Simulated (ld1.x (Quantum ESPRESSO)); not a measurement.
# An ultrasoft potential for platinum, from input to tests

Task: generate the file, and judge it by its errors in other configurations, its logarithmic derivatives, its ghosts and its cutoff.

Method: ld1.x (Quantum ESPRESSO) 7.5, PBE, scalar-relativistic.

## Step 1: Starting point

Typed settings, in words:

```json
{
  "element": "platinum (Pt, Z = 78)",
  "type": "ultrasoft",
  "frozen core": "[Xe]",
  "valence charge": "24",
  "reference configuration": "4f14 5d9 6s1 6p0",
  "partial waves": "6s (bound): rcut 1.90, rcutus 2.15 bohr; 6s channel at 4.9 Ry: rcut 1.90, rcutus 2.15 bohr; 6p (bound, empty): rcut 2.50, rcutus 3.30 bohr; 6p channel at 0.4 Ry: rcut 2.50, rcutus 3.30 bohr; 5d (bound): rcut 2.05, rcutus 2.40 bohr; 5d channel at 1.65 Ry: rcut 2.05, rcutus 2.40 bohr; 4f (bound): rcut 0.75, rcutus 1.05 bohr; 4f channel at -1.85 Ry: rcut 0.75, rcutus 1.05 bohr",
  "local potential": "all-electron potential smoothed inside 0.80 bohr (lloc = -1)",
  "core correction": "Bessel-smoothed model core inside 0.70 bohr",
  "augmentation charge": "PSQ, inside the norm-conserving radii"
}
```

The outer shells as boxes (Hund's rule for the drawing; the calculation is spin-unpolarised):

```
[Xe] core
4f [↑↓][↑↓][↑↓][↑↓][↑↓][↑↓][↑↓]
5d [↑↓][↑↓][↑↓][↑↓][↑ ]
6s [↑ ]
6p [  ][  ][  ]
```

The nodes and maxima of the atom's own shells, from an earlier all-electron run, set the scale for the radii.

All-electron outer shells of the reference configuration (PBE, scalar-relativistic, ld1.x):

```json
{"shell": "5s", "level (eV)": "-101.82", "outermost node (bohr)": "0.49", "outermost maximum (bohr)": "0.87"}
{"shell": "4f", "level (eV)": "-70.08", "outermost node (bohr)": "–", "outermost maximum (bohr)": "0.38"}
{"shell": "5p", "level (eV)": "-56.02", "outermost node (bohr)": "0.53", "outermost maximum (bohr)": "0.98"}
{"shell": "5d", "level (eV)": "-6.14", "outermost node (bohr)": "0.57", "outermost maximum (bohr)": "1.26"}
{"shell": "6s", "level (eV)": "-5.66", "outermost node (bohr)": "1.14", "outermost maximum (bohr)": "2.38"}
{"shell": "6p", "level (eV)": "-0.84", "outermost node (bohr)": "1.36", "outermost maximum (bohr)": "3.69"}
```

## Step 2: Generating the potential

The input, Pt.in:

```
 &input
   title='Pt', zed=78., rel=1, dft='PBE', iswitch=3,
   config='[Xe] 4f14 5d9 6s1 6p0',
   nld=4, rlderiv=3.60, eminld=-7.0, emaxld=5.0, deld=0.02
 /
 &inputp
   pseudotype=3, tm=.true., lloc=-1, rcloc=0.80,
   nlcc=.true., new_core_ps=.true., rcore=0.70,
   which_augfun='PSQ', rmatch_augfun_nc=.true.,
   file_pseudopw='Pt.UPF', file_wfcaegen='ae.wfc', file_wfcncgen='nc.wfc', file_beta='beta', file_chi='chi', file_wfcusgen='us.wfc'
 /
8
6S  1  0   1.00   0.00  1.90  2.15  0.0
6S  1  0   0.00   4.90  1.90  2.15  0.0
6P  2  1   0.00   0.00  2.50  3.30  0.0
6P  2  1   0.00   0.40  2.50  3.30  0.0
5D  3  2   9.00   0.00  2.05  2.40  0.0
5D  3  2   0.00   1.65  2.05  2.40  0.0
4F  4  3  14.00   0.00  0.75  1.05  0.0
4F  4  3   0.00  -1.85  0.75  1.05  0.0
 &test
   configts(1)='4f14 5d9 6s1 6p0'
 /
```

Command:

```
$ ld1.x < Pt.in > Pt.out
```

What the program wrote to Pt.out (without the banner and most projector matrices):

```text
     Program LD1 v.7.5
     --------------------------- All-electron run ----------------------------

     Pt
     scalar relativistic calculation

     atomic number is 78.00
     dft =PBE   lsd =0 sic =0 latt =0  beta=0.20 tr2=1.0E-14
     Exchange-correlation= PBE
                           (   1   4   3   4   0   0   0)
     mesh =1277 r(mesh) =  98.81913 a.u. xmin = -7.00 dx = 0.01250
     1 Ry =  13.60569312 eV, c = 137.03599908

     n l     nl                  e(Ry)          e(Ha)          e(eV)
     1 0     1S 1( 2.00)     -5765.1789     -2882.5894    -78439.2542
     2 0     2S 1( 2.00)     -1012.7710      -506.3855    -13779.4512
     2 1     2P 1( 6.00)      -877.5779      -438.7889    -11940.0552
     3 0     3S 1( 2.00)      -237.8928      -118.9464     -3236.6959
     3 1     3P 1( 6.00)      -198.5305       -99.2653     -2701.1453
     4 0     4S 1( 2.00)       -51.1201       -25.5601      -695.5248
     4 1     4P 1( 6.00)       -38.2145       -19.1072      -519.9347
     3 2     3D 1(10.00)      -155.8883       -77.9441     -2120.9682
     5 0     5S 1( 2.00)        -7.4835        -3.7418      -101.8186
     5 1     5P 1( 6.00)        -4.1173        -2.0586       -56.0182
     4 2     4D 1(10.00)       -22.5518       -11.2759      -306.8335
     4 3     4F 1(14.00)        -5.1506        -2.5753       -70.0775
     5 2     5D 1( 9.00)        -0.4514        -0.2257        -6.1410
     6 0     6S 1( 1.00)        -0.4159        -0.2080        -5.6590
     6 1     6P 1( 0.00)        -0.0618        -0.0309        -0.8404

     final scf error:  8.4E-15 reached in  33 iterations

     Etot =  -36827.040744 Ry,  -18413.520372 Ha, -501057.414987 eV

     Ekin =   41083.472486 Ry,   20541.736243 Ha,  558969.119073 eV
     Encl =  -91527.342179 Ry,  -45763.671089 Ha,-1245292.930048 eV
     Eh   =   14325.193858 Ry,    7162.596929 Ha,  194904.191556 eV
     Exc  =    -708.364909 Ry,    -354.182454 Ha,   -9637.795568 eV

     normalization and overlap integrals

     s(1S/1S) =  1.000000  <r> =   0.0171  <r2> =    0.0004  r(max) =   0.0106
     s(2S/2S) =  1.000000  <r> =   0.0723  <r2> =    0.0062  r(max) =   0.0612
     s(2P/2P) =  1.000000  <r> =   0.0652  <r2> =    0.0052  r(max) =   0.0507
     s(3S/3S) =  1.000000  <r> =   0.1871  <r2> =    0.0400  r(max) =   0.1726
     s(3P/3P) =  1.000000  <r> =   0.1882  <r2> =    0.0411  r(max) =   0.1726
     s(4S/4S) =  1.000000  <r> =   0.4150  <r2> =    0.1944  r(max) =   0.3890
     s(4P/4P) =  1.000000  <r> =   0.4419  <r2> =    0.2219  r(max) =   0.4089
     s(3D/3D) =  1.000000  <r> =   0.1704  <r2> =    0.0340  r(max) =   0.1396
     s(5S/5S) =  1.000000  <r> =   0.9525  <r2> =    1.0184  r(max) =   0.8657
     s(5P/5P) =  1.000000  <r> =   1.1047  <r2> =    1.3824  r(max) =   0.9810
     s(4D/4D) =  1.000000  <r> =   0.4682  <r2> =    0.2534  r(max) =   0.4193
     s(4F/4F) =  1.000000  <r> =   0.5162  <r2> =    0.3247  r(max) =   0.3842
     s(5D/5D) =  1.000000  <r> =   1.6991  <r2> =    3.5189  r(max) =   1.2596
     s(6S/6S) =  1.000000  <r> =   2.9330  <r2> =    9.9362  r(max) =   2.3828
     s(6P/6P) =  1.000000  <r> =   5.0579  <r2> =   31.0052  r(max) =   3.6906

     ------------------------ End of All-electron run ------------------------

     --------------------- Generating US pseudopotential ---------------------

      Generating local potential from pseudized AE potential:
      Matching radius rcloc =   0.8000

      Local pseudo, rcloc= 0.793 Estimated cut-off energy=    39.36 Ry

      Computing core charge for nlcc:

       r > 0.71 : true rho core
      Core charge pseudized with two Bessel functions
      Integrated core pseudo-charge :  25.30
      Wfc-us  6S rcutus= 2.156  Estimated cut-off energy=     9.18 Ry
      Wfc-us  6S rcutus= 2.156  Estimated cut-off energy=    18.23 Ry
      Wfc-us  6P rcutus= 3.298  Estimated cut-off energy=     6.78 Ry
      Wfc-us  6P rcutus= 3.298  Estimated cut-off energy=     7.61 Ry
      Wfc-us  5D rcutus= 2.383  Estimated cut-off energy=    20.76 Ry
      Wfc-us  5D rcutus= 2.383  Estimated cut-off energy=    37.99 Ry
      Wfc-us  4F rcutus= 1.044  Estimated cut-off energy=   150.12 Ry
      Wfc-us  4F rcutus= 1.044  Estimated cut-off energy=   247.28 Ry

     Q pseudized with Bessel functions
     Expected ecutrho=     993.6325 due to l1=  3   l2=  3

     ------------------- End of pseudopotential generation -------------------

     [... the all-electron block is printed once more ...]


     Computing logarithmic derivative in   3.62212
     Computing logarithmic derivative in   3.62212
     Computing the partial wave expansion
     R is outside the sphere for l=    0 j= 0.00
     R is outside the sphere for l=    0 j= 0.00
     R is outside the sphere for l=    1 j= 0.00
     R is outside the sphere for l=    1 j= 0.00
     R is outside the sphere for l=    2 j= 0.00
     R is outside the sphere for l=    2 j= 0.00
     R is outside the sphere for l=    3 j= 0.00
     R is outside the sphere for l=    3 j= 0.00

     ---------------------- Testing the pseudopotential ----------------------

     Pt
     scalar relativistic calculation

     atomic number is 78.00   valence charge is 24.00
     dft =PBE   lsd =0 sic =0 latt =0  beta=0.20 tr2=1.0E-14
     mesh =1277 r(mesh) =  98.81913 xmin = -7.00 dx = 0.01250

     n l     nl             e AE (Ry)        e PS (Ry)    De AE-PS (Ry)
     4 3     4F   1(14.00)       -5.15060       -5.15061        0.00001
     3 2     5D   1( 9.00)       -0.45135       -0.45135        0.00000
     1 0     6S   1( 1.00)       -0.41593       -0.41593        0.00000
     2 1     6P   1( 0.00)       -0.06177       -0.06177        0.00000

     eps = 1.2E-16  iter =  9

     Etot =  -36827.040744 Ry,  -18413.520372 Ha, -501057.414987 eV
     Etotps =  -743.276836 Ry,    -371.638418 Ha,  -10112.796537 eV

     Ekin =     129.053362 Ry,      64.526681 Ha,    1755.860438 eV
     Encl =   -1935.418529 Ry,    -967.709265 Ha,  -26332.710572 eV
     Ehrt =     592.239499 Ry,     296.119749 Ha,    8057.828873 eV
     Ecxc =    -168.516884 Ry,     -84.258442 Ha,   -2292.789011 eV
     (Ecc =     -81.993847 Ry,     -40.996924 Ha,   -1115.583125 eV)
     Epseu=     639.365717 Ry,     319.682858 Ha,    8699.013736 eV

     ---------------------- End of pseudopotential test ----------------------
```

It took 1.8 s on 1 thread of Neoverse-V2, shared host. This counts the later configuration tests of the new file too.

All-electron and pseudo partial waves u(r) = r·R(r), from the program's wave files:

| r (bohr) | 4f AE | 4f PS |
| --- | --- | --- |
| 0.165 | 0.6598 | 0.0118 |
| 0.330 | 1.3882 | 0.1428 |
| 0.495 | 1.3250 | 0.4455 |
| 0.660 | 1.0106 | 0.6963 |
| 0.825 | 0.7094 | 0.6725 |
| 0.990 | 0.4801 | 0.4802 |
| 1.155 | 0.3191 | 0.3191 |
| 1.320 | 0.2104 | 0.2104 |
| 1.485 | 0.1384 | 0.1384 |
| 1.650 | 0.0911 | 0.0911 |
| 1.815 | 0.0600 | 0.0600 |
| 1.980 | 0.0397 | 0.0397 |
| 2.145 | 0.0263 | 0.0263 |
| 2.310 | 0.0175 | 0.0175 |
| 2.475 | 0.0117 | 0.0117 |
| 2.640 | 0.0078 | 0.0078 |
| 2.805 | 0.0052 | 0.0052 |
| 2.970 | 0.0035 | 0.0035 |
| 3.135 | 0.0024 | 0.0024 |
| 3.300 | 0.0016 | 0.0016 |
| 3.465 | 0.0011 | 0.0011 |
| 3.630 | 0.0007 | 0.0007 |
| 3.795 | 0.0005 | 0.0005 |
| 3.960 | 0.0003 | 0.0003 |
| 4.125 | 0.0002 | 0.0002 |
| 4.290 | 0.0002 | 0.0002 |

## Step 3: Transferability test

The input, Pt.test.in:

```
 &input
   title='Pt', zed=78., rel=1, dft='PBE', iswitch=2,
   config='[Xe] 4f14 5d9 6s1 6p0'
 /
 &test
   file_pseudo='Pt.UPF', nconf=8,
   configts(1)='4f14 5d9 6s1 6p0',
   configts(2)='4f14 5d9 6s0 6p0',
   configts(3)='4f14 5d8 6s0 6p0',
   configts(4)='4f14 5d7 6s0 6p0',
   configts(5)='4f14 5d8 6s1 6p0',
   configts(6)='4f14 5d9 6s0 6p1',
   configts(7)='4f14 5d8 6s2 6p0',
   configts(8)='4f13 5d10 6s0 6p0'
 /
```

Command:

```
$ ld1.x < Pt.test.in > Pt.test.out
```

Pt.test.out, the pseudopotential blocks, each with the warnings that came before it:

```text
     ---------------------- Testing the pseudopotential ----------------------

     Pt
     scalar relativistic calculation

     atomic number is 78.00   valence charge is 24.00
     dft =PBE   lsd =0 sic =0 latt =0  beta=0.20 tr2=1.0E-14
     mesh =1277 r(mesh) =  98.81913 xmin = -7.00 dx = 0.01250

     n l     nl             e AE (Ry)        e PS (Ry)    De AE-PS (Ry)
     4 3     4F   1(14.00)       -5.15060       -5.15061        0.00001
     3 2     5D   1( 9.00)       -0.45135       -0.45135        0.00000
     1 0     6S   1( 1.00)       -0.41593       -0.41593        0.00000
     2 1     6P   1( 0.00)       -0.06177       -0.06177        0.00000

     eps = 1.1E-16  iter =  9

     Etot =  -36827.040744 Ry,  -18413.520372 Ha, -501057.414987 eV
     Etotps =  -743.276836 Ry,    -371.638418 Ha,  -10112.796537 eV

     Ekin =     129.053362 Ry,      64.526681 Ha,    1755.860438 eV
     Encl =   -1935.418529 Ry,    -967.709265 Ha,  -26332.710571 eV
     Ehrt =     592.239499 Ry,     296.119749 Ha,    8057.828873 eV
     Ecxc =    -168.516884 Ry,     -84.258442 Ha,   -2292.789011 eV
     (Ecc =     -81.993847 Ry,     -40.996924 Ha,   -1115.583125 eV)
     Epseu=     639.365717 Ry,     319.682858 Ha,    8699.013735 eV

     ---------------------- End of pseudopotential test ----------------------

     BEWARE! Errors in PS-KS equations
     Warning: n=1, l=0 expected 0 nodes, found 5
     Warning: n=2, l=1 expected 0 nodes, found 7
     Warning: n=3, l=2 expected 0 nodes, found 1
     ---------------------- Testing the pseudopotential ----------------------

     Pt
     scalar relativistic calculation

     atomic number is 78.00   valence charge is 24.00
     dft =PBE   lsd =0 sic =0 latt =0  beta=0.20 tr2=1.0E-14
     mesh =1277 r(mesh) =  98.81913 xmin = -7.00 dx = 0.01250

     n l     nl             e AE (Ry)        e PS (Ry)    De AE-PS (Ry)
     4 3     4F   1(14.00)       -5.75245       -5.75245        0.00000
     3 2     5D   1( 9.00)       -1.05131       -0.31665       -0.73466  !
     1 0     6S   1( 0.00)       -0.94666       -0.94666        0.00000
     2 1     6P   1( 0.00)       -0.48931       -0.48931        0.00000

     eps = 2.0E-27  iter =  7

     Etot =  -36826.365005 Ry,  -18413.182502 Ha, -501048.221089 eV
     Etotps =  -165.377993 Ry,     -82.688997 Ha,   -2250.082223 eV
     dEtot_ae =       0.675739 Ry
     dEtot_ps =     577.898843 Ry,   Delta E=    -577.223104 Ry

     Ekin =     -83.384146 Ry,     -41.692073 Ha,   -1134.499098 eV
     Encl =       0.000000 Ry,       0.000000 Ha,       0.000000 eV
     Ehrt =       0.000000 Ry,       0.000000 Ha,       0.000000 eV
     Ecxc =     -81.993847 Ry,     -40.996924 Ha,   -1115.583125 eV
     (Ecc =     -81.993847 Ry,     -40.996924 Ha,   -1115.583125 eV)

     ---------------------- End of pseudopotential test ----------------------

     BEWARE! Errors in PS-KS equations
     ---------------------- Testing the pseudopotential ----------------------

     Pt
     scalar relativistic calculation

     atomic number is 78.00   valence charge is 24.00
     dft =PBE   lsd =0 sic =0 latt =0  beta=0.20 tr2=1.0E-14
     mesh =1277 r(mesh) =  98.81913 xmin = -7.00 dx = 0.01250

     n l     nl             e AE (Ry)        e PS (Ry)    De AE-PS (Ry)
     4 3     4F   1(14.00)       -6.69553       -6.69553        0.00000
     3 2     5D   1( 8.00)       -1.90197       -2.11175        0.20978  !
     1 0     6S   1( 0.00)       -1.62679       -1.62679        0.00000
     2 1     6P   1( 0.00)       -1.05468       -1.05468        0.00000

     eps = 5.1E-20  iter =  4

     Etot =  -36824.897554 Ry,  -18412.448777 Ha, -501028.255408 eV
     Etotps =  -192.625253 Ry,     -96.312626 Ha,   -2620.800076 eV
     dEtot_ae =       2.143189 Ry
     dEtot_ps =     550.651583 Ry,   Delta E=    -548.508394 Ry

     Ekin =    -110.631405 Ry,     -55.315703 Ha,   -1505.216951 eV
     Encl =       0.000000 Ry,       0.000000 Ha,       0.000000 eV
     Ehrt =       0.000000 Ry,       0.000000 Ha,       0.000000 eV
     Ecxc =     -81.993847 Ry,     -40.996924 Ha,   -1115.583125 eV
     (Ecc =     -81.993847 Ry,     -40.996924 Ha,   -1115.583125 eV)

     ---------------------- End of pseudopotential test ----------------------

     BEWARE! Errors in PS-KS equations
     ---------------------- Testing the pseudopotential ----------------------

     Pt
     scalar relativistic calculation

     atomic number is 78.00   valence charge is 24.00
     dft =PBE   lsd =0 sic =0 latt =0  beta=0.20 tr2=1.0E-14
     mesh =1277 r(mesh) =  98.81913 xmin = -7.00 dx = 0.01250

     n l     nl             e AE (Ry)        e PS (Ry)    De AE-PS (Ry)
     4 3     4F   1(14.00)       -7.76201       -7.76201        0.00000
     3 2     5D   1( 7.00)       -2.84915       -2.84915        0.00000
     1 0     6S   1( 0.00)       -2.37844       -2.37844        0.00000
     2 1     6P   1( 0.00)       -1.70109       -1.70109        0.00000

     eps = 1.1E-27  iter =  3

     Etot =  -36822.529665 Ry,  -18411.264833 Ha, -500996.038641 eV
     Etotps =  -210.606025 Ry,    -105.303012 Ha,   -2865.440945 eV
     dEtot_ae =       4.511078 Ry
     dEtot_ps =     532.670811 Ry,   Delta E=    -528.159733 Ry

     Ekin =    -128.612178 Ry,     -64.306089 Ha,   -1749.857820 eV
     Encl =       0.000000 Ry,       0.000000 Ha,       0.000000 eV
     Ehrt =       0.000000 Ry,       0.000000 Ha,       0.000000 eV
     Ecxc =     -81.993847 Ry,     -40.996924 Ha,   -1115.583125 eV
     (Ecc =     -81.993847 Ry,     -40.996924 Ha,   -1115.583125 eV)

     ---------------------- End of pseudopotential test ----------------------
```

7 tests gave no usable energy difference (4f14 5d9 6s0 6p0; 4f14 5d8 6s0 6p0; 4f14 5d7 6s0 6p0; 4f14 5d8 6s1 6p0; others); the test run stopped with "negative rho".

## Step 4: Does it scatter like the atom?

Taken from the files of the generation run. The phase is arctan(r·u′/u) with u = r·R, unwrapped, with energies in Ry. A pole is an energy at which the radial function vanishes at the test radius. The pseudo phase is shifted by a multiple of π to meet the all-electron one at the reference energy. Levels narrower than the energy grid can be missing from the poles. Left out: p, d, where the overlap operator is not positive , so their phases aren't trusted. The last column is the largest difference on the grid between −1 and +1 Ry.

| channel | radius (bohr) | reference (Ry) | poles AE | poles PS | window around the reference with phases within 0.05 rad (Ry) | largest difference near zero (rad) |
| --- | --- | --- | --- | --- | --- | --- |
| s | 3.62 | -0.42 | 0.05, 4.09 | 0.05, 4.09 | the whole range | 0.000 |
| f | 3.62 | -5.15 | 2.21 | 2.21 | below 3.4 | 0.000 |

Phases (rad) along the scan:

```
E (Ry)    s AE    s PS    f AE    f PS
 -7.00   1.463   1.463   1.471   1.471
 -6.48   1.459   1.459   1.467   1.467
 -5.96   1.454   1.454   1.463   1.463
 -5.44   1.448   1.448   1.459   1.459
 -4.92   1.440   1.440   1.454   1.454
 -4.40   1.432   1.432   1.448   1.448
 -3.88   1.422   1.422   1.441   1.441
 -3.36   1.409   1.409   1.433   1.433
 -2.84   1.391   1.391   1.423   1.423
 -2.32   1.366   1.366   1.411   1.411
 -1.80   1.324   1.324   1.395   1.395
 -1.28   1.237   1.237   1.374   1.374
 -0.76   0.834   0.834   1.343   1.343
 -0.24  -1.363  -1.363   1.292   1.292
  0.28  -1.651  -1.651   1.189   1.189
  0.80  -1.793  -1.793   0.851   0.851
  1.32  -2.045  -2.046  -0.825  -0.827
  1.84  -3.309  -3.317  -1.438  -1.439
  2.36  -4.360  -4.361  -1.610  -1.612
  2.88  -4.563  -4.564  -1.764  -1.769
  3.40  -4.647  -4.647  -2.311  -2.376
  3.92  -4.699  -4.699  -4.301  -4.335
  4.44  -4.739  -4.739  -4.576  -4.587
  4.96  -4.778  -4.778  -4.665  -4.673
```

## Step 5: Cutoff and ghost test in a Bessel basis

This step uses the generator's waves and projectors in a separate script. Basis: spherical Bessel functions vanishing at 20 bohr, q² up to the cutoff; potential fixed at the reference.

No cutoffs are read. The overlap operator is not positive in p, d (lowest eigenvalue -2.360), so the test is not defined there. Ghost test: ghost states, bound below the all-electron valence or empty levels of the same l: s at -178.2 eV, s at -161.2 eV (p, d not tested).

## Step 6: Summary of results

| quantity | value |
| --- | --- |
| cutoffs | not determined |
| bound ghosts | s at -178.17 eV, s at -161.20 eV |
| configuration tests | no usable energy difference |
| largest phase difference near zero energy, channels read | 0.000 rad |
| lowest eigenvalue of the overlap (Bessel basis) | -2.360 (d) |
| density cutoff estimated by the generator | 994 Ry |

In words: A bound ghost (s) makes it unfit for use: electrons can fall into a state that the atom doesn't have. The overlap operator is not positive definite in p, d, so a plane-wave run would break down once the basis is large enough. The test run broke off, so later configurations gave nothing; no test gave an energy difference. No cutoffs are read. Near zero energy the phases of the channels with partial waves that could be evaluated agree within 0.001 rad. 
